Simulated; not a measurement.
# CsLiCr2Te2S3 (P1): a series of runs, part 2 of 2

Earlier steps stand in the parts before.

## Step 4: Relaxation of cell and atoms, PBE, collinear spin, ferromagnetic start, target pressure 5 GPa, at which the enthalpy is minimised

File input.yaml:

```yaml
crystal:
  lattice:
    - [6.10792, -0.01886, 0.00581]
    - [-2.28822, 5.93151, 0.00333]
    - [-1.38462, -2.19395, 7.5626]
  atoms:
    - { symbol: Cs, position: [0.06348, 0.10178, 0.99394] }
    - { symbol: Li, position: [0.57026, 0.58143, 0.57403] }
    - { symbol: Cr, position: [0.07801, 0.50138, 0.5799], spin: 3.0 }
    - { symbol: Cr, position: [0.43162, 0.02972, 0.53722], spin: 3.0 }
    - { symbol: Te, position: [0.54458, 0.76732, 0.28198] }
    - { symbol: Te, position: [0.01143, 0.65932, 0.29902] }
    - { symbol: S, position: [0.778, 0.37133, 0.70773] }
    - { symbol: S, position: [0.39402, 0.82508, 0.74875] }
    - { symbol: S, position: [0.19605, 0.23009, 0.48646] }
hamiltonian:
  xc: pbe
  pseudopotentials: { kind: paw }
magnetization:
  spin_polarized: true
kpoints:
  mp_grid: { grid: [4, 4, 3] }
scf:
  occupations: { method: fermi_dirac, width: 0.05 }
output:
  forces: true
  stress: true
  eigenvalues: true
relax:
  f_tol: 0.01
  max_steps: 40
  cell: { stress_tol: 0.05, p_target: 5.0 }
```

Potentials or basis: built-in PAW.

On the command line:

```console
$ dft run input.yaml --threads 8 --pin off --max-ram 20480MiB --backend cpu --events-out ev --progress --plain --runs-dir out
```

What it wrote:

```text
Warning: RAYON_NUM_THREADS=8 ignored (pool sized by the plan → 8); use --threads N
Engine: dft, aarch64-unknown-linux-gnu
Pseudopotentials: kind: paw
Pseudopotential: Cs, paw, valence charge 9, recommended cutoff 420 eV (normal), Cs.paw
Pseudopotential: Li, paw, valence charge 3, recommended cutoff 420 eV (normal), Li.paw
Pseudopotential: Cr, paw, valence charge 14, recommended cutoff 420 eV (normal), Cr.paw
Pseudopotential: Te, paw, valence charge 16, recommended cutoff 420 eV (normal), Te.paw
Pseudopotential: S, paw, valence charge 6, recommended cutoff 420 eV (normal), S.paw
Functional definition: PBE
[... 272 lines left out ...]
  k-point 25 ↓: bands = ["-62.5478", "-62.1706", "-37.8802", "-34.0825", "-33.9911", "-33.8744", "-33.6951", "-33.6354", "-33.4575", "-29.1381", "-29.1146", "-29.0911", "-29.0107", "-29.0001", "-28.7285", "-28.6972", "-28.6659", "-28.5409", "-28.5363", "-13.5187", "-5.3244", "-5.2299", "-4.7530", "-3.6387", "-3.0574", "-0.5445", "-0.4510", "-0.3607", "3.0836", "3.2053", "3.5967", "3.7944", "4.0578", "4.5169", "4.6865", "4.8707", "5.0374", "5.2435", "5.4430", "5.8046", "6.5859", "7.0949", "7.5289", "8.5321", "8.8936", "8.9989", "9.3182", "9.4276", "9.6258", "9.8750", "10.1460", "10.4299", "11.0129", "12.2230", "12.8643", "12.9763", "13.0014", "13.3467"]
--- Relaxed structure (9 steps of the walk, 9 accepted, 1 SCFs on fresh bases) ---
  F+E_penalty+E_count = -29302.13571204 eV   max|allowed force component| = 8.367e-3 eV/Å   (the final SCF, on the basis selected at the relaxed cell)
  cell:  # Å, volume = 217.6374 Å³
    - [5.92823405462229, -0.2224550250525481, 0.05288540118459805]
    - [-2.4194667883173104, 5.645319819101438, -0.007144276074160151]
    - [-1.2109578413713307, -2.003272370847801, 6.593253365947095]
  atoms:
    - { symbol: Cs, position: [0.0866717022921048, 0.10297638023572853, 0.9782750017091546] }
    - { symbol: Li, position: [0.5728780710477194, 0.5848310053358179, 0.5679837144614464] }
    - { symbol: Cr, position: [0.07369055974950589, 0.5030559935348822, 0.5842153048019746] }
    - { symbol: Cr, position: [0.4327639020058267, 0.031829850421038836, 0.5387794337470131] }
    - { symbol: Te, position: [0.5429445034142135, 0.7698588063986183, 0.24964056270693843] }
    - { symbol: Te, position: [-0.0146146044346884, 0.6298190547473358, 0.26102134584672126] }
    - { symbol: S, position: [0.7774561270113187, 0.40595915418825135, 0.7495886939943168] }
    - { symbol: S, position: [0.4257772406089236, 0.8336716698932367, 0.7816861790980572] }
    - { symbol: S, position: [0.16988249830507576, 0.2054480852450905, 0.4978397636343774] }
```

Run time: 2.5 min. Hardware: 8 threads of Arm Neoverse V2, shared host; peak memory 1.6 GiB.

What came out:

| Quantity | Value |
| --- | --- |
| Free energy | -29302.1357 eV |
| Relaxed volume | 24.18 Å³/atom |
| Relaxed cell | a = 5.933 Å, b = 6.142 Å, c = 6.996 Å, α = 101.31°, β = 98.85°, γ = 115.35° |
| Space group after relaxing (to 0.05 Å) | P1 (No. 1) |
| Energy change on relaxing (the enthalpy is what falls) | +71.3 meV/atom |
| Ionic steps | 10 |
| Pressure after relaxing | 5.0 GPa |
| Largest force after relaxing | 0.010 eV/Å |
| Band gap on the k mesh | none (metal or under the smearing width) |
| Net moment | 5.49 μB per cell |
| Absolute moment | 6.29 μB per cell |
| Site moments | Cs +0.01; Li +0.00; Cr +2.13, +2.53; Te -0.02, -0.05; S -0.04, -0.05 μB |

Forces on the atoms (eV/Å):
```
Cs  -0.002  0.002  0.000
Li  -0.003 -0.002  0.001
Cr   0.001  0.001  0.001
Cr   0.000 -0.001  0.002
Te  -0.006 -0.002 -0.002
Te   0.008 -0.004 -0.001
S   -0.006 -0.002  0.000
S    0.001 -0.002 -0.002
S    0.006  0.008  0.001
```

The path:
| step | energy change (eV) | largest force (eV/Å) | volume (Å³) |
| --- | --- | --- | --- |
| 1 | 0.0000 | 0.1013 | 273.78 |
| 2 | 0.2580 | 0.4341 | 241.48 |
| 3 | 0.5662 | 0.2324 | 222.66 |
| 4 | 0.7340 | 0.1311 | 215.48 |
| 5 | 0.6564 | 0.0952 | 217.29 |
| 6 | 0.6347 | 0.0613 | 217.77 |
| 7 | 0.6307 | 0.0378 | 217.85 |
| 8 | 0.6389 | 0.0581 | 217.58 |
| 9 | 0.6367 | 0.0104 | 217.64 |
| 10 | 0.6417 | 0.0102 | 217.64 |

Final structure:
```
CELL_PARAMETERS angstrom
5.92823 -0.22246 0.05289
-2.41947 5.64532 -0.00714
-1.21096 -2.00327 6.59325
ATOMIC_POSITIONS crystal
Cs 0.08667 0.10298 0.97828
Li 0.57288 0.58483 0.56798
Cr 0.07369 0.50306 0.58422
Cr 0.43276 0.03183 0.53878
Te 0.54294 0.76986 0.24964
Te 0.98539 0.62982 0.26102
S 0.77746 0.40596 0.74959
S 0.42578 0.83367 0.78169
S 0.16988 0.20545 0.49784
```

Caveat: the volume moved by over 15 %; the plane-wave basis is chosen anew once the cell has moved, so the energies of steps on either side of that aren't comparable; only a ferromagnetic start was run, and an antiferromagnetic order may lie lower in energy. With open d or f shells a metallic result of PBE can be an artefact of self-interaction; +U or a hybrid may open a gap.

## Step 5: For comparison

An earlier run on the cell as given: functional PBE; potentials or basis built-in PAW; cutoff 420 eV (not typed: the program's choice for these potentials); k mesh 5 × 5 × 4; occupations fermi-dirac, width 0.05 eV; collinear spin, ferromagnetic start; starting moments [0.0, 0.0, 3.0, 3.0, 0.0, 0.0, 0.0, 0.0, 0.0] μB.

- Pressure: 0.0 GPa
- Largest force: 0.131 eV/Å
- Band gap on the k mesh: none (metal or under the smearing width)
- Net moment: 5.40 μB per cell
- Absolute moment: 6.48 μB per cell
- Site moments: Cs +0.00; Li +0.00; Cr +2.21, +2.61; Te -0.05, -0.09; S -0.04, -0.06, -0.08 μB

## Step 6: The runs side by side

| task | cell | k mesh | target pressure (GPa) | gap on the mesh (eV) | pressure (GPa) | moment (μB) | largest force (eV/Å) |
| --- | --- | --- | --- | --- | --- | --- | --- |
| relaxation of cell and atoms | relaxed | 4 × 4 × 3 | - | none | 0.0 | 5.50 | 0.01 |
| relaxation of cell and atoms | relaxed to 2 GPa | 4 × 4 × 3 | 2 | none | 2.0 | 5.50 | 0.01 |
| relaxation of cell and atoms | relaxed to 5 GPa | 4 × 4 × 3 | 5 | none | 5.0 | 5.49 | 0.01 |
| single point | as given | 5 × 5 × 4 | - | none | 0.0 | 5.40 | 0.13 |

Alike in all rows: level PBE; potentials or basis built-in PAW; spin collinear, ferromagnetic start; cutoff (eV) 420; smearing fermi-dirac 0.05 eV.

Caveats: only a ferromagnetic start was run, and an antiferromagnetic order may lie lower in energy; the plane-wave basis is chosen anew once the cell has moved, so the energies of steps on either side of that aren't comparable (some runs); the volume moved by over 15 % (some runs).

Absolute energies hang on the potentials; compare differences alone.
